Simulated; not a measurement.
# ClFGeH4Si: rigid torsion scan from a Python script

Aim: a rigid torsion scan, for ClFGeH4Si, run from a script.

Program: the Python package of the program. Level of theory: r2SCAN0/def2-SVP. These are calculated values, not measurements.

**1. The structure**

Bond lengths: F1–Si2 1.631 Å, Si2–Ge3 2.302 Å, Ge3–Cl4 2.120 Å, Si2–H5 1.484 Å, Si2–H6 1.479 Å, Ge3–H7 1.610 Å, Ge3–H8 1.521 Å. Angles: F1–Si2–Ge3 107.4°, F1–Si2–H5 110.5°, F1–Si2–H6 109.8°, Ge3–Si2–H5 109.0°, Ge3–Si2–H6 110.6°, H5–Si2–H6 109.4°, Si2–Ge3–Cl4 110.9°, Si2–Ge3–H7 108.5°, Si2–Ge3–H8 110.0°, Cl4–Ge3–H7 107.5°, Cl4–Ge3–H8 112.9°, H7–Ge3–H8 106.8°.

The script holds or builds the structure itself.

**2. The script**

Input file torsion_clfgeh4si.py:

```python
# -*- coding: utf-8 -*-
"""Rigid torsion scan of ClFGeH4Si."""

import dft
from ase import Atoms

BASIS = "def2-SVP"
XC = "R2SCAN0"
FMAX = 0.02


def main():
    atoms = Atoms(["F", "Si", "Ge", "Cl", "H", "H", "H", "H"], positions=[
        (-1.8963, 1.2237, 0.0325),
        (-0.2683, 1.1448, 0.0942),
        (0.3164, -1.0801, 0.0187),
        (-0.29, -1.9599, -1.8119),
        (0.331, 1.8423, -1.0702),
        (0.2167, 1.7689, 1.3442),
        (1.9206, -1.1912, 0.1014),
        (-0.2378, -1.8055, 1.2352),
    ])

    # relax first, so that the scan starts from a minimum
    first = (
        dft.Crystal.molecule_from_ase(atoms).calculation()
        .basis(gaussian=BASIS)
        .functional(XC)
        .relax(force_tolerance=FMAX, max_steps=80)
    )
    atoms.positions = first.run(threads=1, backend="cpu").report["positions_ang"]

    start = atoms.get_dihedral(3, 2, 1, 0)
    energies = {}
    for turn in range(0, 360, 40):
        turned = atoms.copy()
        turned.set_dihedral(3, 2, 1, 0, start + turn, indices=[0, 1, 4, 5])
        base = (
            dft.Crystal.molecule_from_ase(turned).calculation()
            .basis(gaussian=BASIS)
            .functional(XC)
        )
        energies[round((start + turn) % 360)] = base.run(threads=1, backend="cpu").report["free_energy_ev"]
    floor = min(energies.values())
    print("dihedral Cl3-Ge2-Si1-F0 (deg)   E - E(min) (eV)")
    for angle, e in sorted(energies.items()):
        print(f"{angle:8d} {(e - floor):14.3f}  " + "#" * int(30 * (e - floor) / max(max(energies.values()) - floor, 1e-9)))


if __name__ == "__main__":
    main()
```

**3. The input behind the calls**

The package turns the script's settings into the engine's input (first run):

```yaml
crystal:
  periodic: [false, false, false]
  atoms:
    - { symbol: F, position_ang: [-1.8963, 1.2237, 0.0325] }
    - { symbol: Si, position_ang: [-0.2683, 1.1448, 0.0942] }
    - { symbol: Ge, position_ang: [0.3164, -1.0801, 0.0187] }
    - { symbol: Cl, position_ang: [-0.29, -1.9599, -1.8119] }
    - { symbol: H, position_ang: [0.331, 1.8423, -1.0702] }
    - { symbol: H, position_ang: [0.2167, 1.7689, 1.3442] }
    - { symbol: H, position_ang: [1.9206, -1.1912, 0.1014] }
    - { symbol: H, position_ang: [-0.2378, -1.8055, 1.2352] }
basis:
  gaussian:
    orbitals: def2-SVP
hamiltonian:
  xc: r2scan0
relax:
  f_tol: 0.02
  max_steps: 80
```

**4. The run**

On the command line:

```
$ python torsion_clfgeh4si.py
```

Standard output:

```text
dihedral Cl3-Ge2-Si1-F0 (deg)   E - E(min) (eV)
      30          0.065  ######################
      70          0.025  ########
     110          0.045  ###############
     150          0.020  #######
     190          0.000
     230          0.042  ##############
     270          0.036  ############
     310          0.037  ############
     350          0.087  ##############################
```

Wall time 2.8 min (1 thread of Arm Neoverse V1, shared host); peak memory 0.33 GiB.

**5. Path of the relaxation of run 0**

Step by step:

```
step  E - E(step 1) (eV)  largest force component (eV/Å)
   1              0.0000                          1.8409
   2             -0.1081                          0.3307
   3             -0.1349                          0.2602
   4             -0.1379                          0.1795
   5             -0.1400                          0.0514
   6             -0.1412                          0.0730
   7             -0.1423                          0.0133
   8             -0.1426                          0.0569
   9             -0.1427                          0.0287
  10             -0.1427                          0.0121
```

Step 1 is the start.

Before: Bond lengths: F1–Si2 1.631 Å, Si2–Ge3 2.302 Å, Ge3–Cl4 2.120 Å, Si2–H5 1.484 Å, Si2–H6 1.479 Å, Ge3–H7 1.610 Å, Ge3–H8 1.521 Å. Angles: F1–Si2–Ge3 107.4°, F1–Si2–H5 110.5°, F1–Si2–H6 109.8°, Ge3–Si2–H5 109.0°, Ge3–Si2–H6 110.6°, H5–Si2–H6 109.4°, Si2–Ge3–Cl4 110.9°, Si2–Ge3–H7 108.5°, Si2–Ge3–H8 110.0°, Cl4–Ge3–H7 107.5°, Cl4–Ge3–H8 112.9°, H7–Ge3–H8 106.8°.

After: Bond lengths: F1–Si2 1.620 Å, Si2–Ge3 2.374 Å, Ge3–Cl4 2.168 Å, Si2–H5 1.481 Å, Si2–H6 1.484 Å, Ge3–H7 1.530 Å, Ge3–H8 1.528 Å. Angles: F1–Si2–Ge3 107.8°, F1–Si2–H5 108.9°, F1–Si2–H6 108.2°, Ge3–Si2–H5 110.2°, Ge3–Si2–H6 111.2°, H5–Si2–H6 110.5°, Si2–Ge3–Cl4 105.9°, Si2–Ge3–H7 112.9°, Si2–Ge3–H8 113.8°, Cl4–Ge3–H7 106.8°, Cl4–Ge3–H8 106.9°, H7–Ge3–H8 110.1°.

Run 0 is this relaxation; the runs after it count from 1.

**6. The engine's runs**

One row for each of the 9 runs:

```
run  turn (°)  energy from run 4 (eV)  SCF cycles  CPU time (s)
  1         0                  0.0245          16           7.9
  2        40                  0.0455          16           8.1
  3        80                  0.0203          16           8.1
  4       120                  0.0000          16           7.4
  5       160                  0.0418          16           7.4
  6       200                  0.0358          16           8.1
  7       240                  0.0367          15           8.2
  8       280                  0.0866          15           8.2
  9       320                  0.0647          15           7.4
```

**7. Results**

```
              quantity     value
         runs compared         9
       range of energy  0.087 eV
lowest point, turn (°)       120
```

**Reading.** The lowest point is at 190° and the highest at 350°, 0.087 eV (8.4 kJ/mol) above it, with the rest of the molecule held. Run 0: After 9 moves the largest shift is 0.176 Å, of atom 8 (H). The scan is rigid and the energies are electronic, in a modest basis. With rigid groups the curve can differ much from the relaxed path, the start wasn't checked as a minimum of this torsion, and equivalent turns needn't return to the same energy.
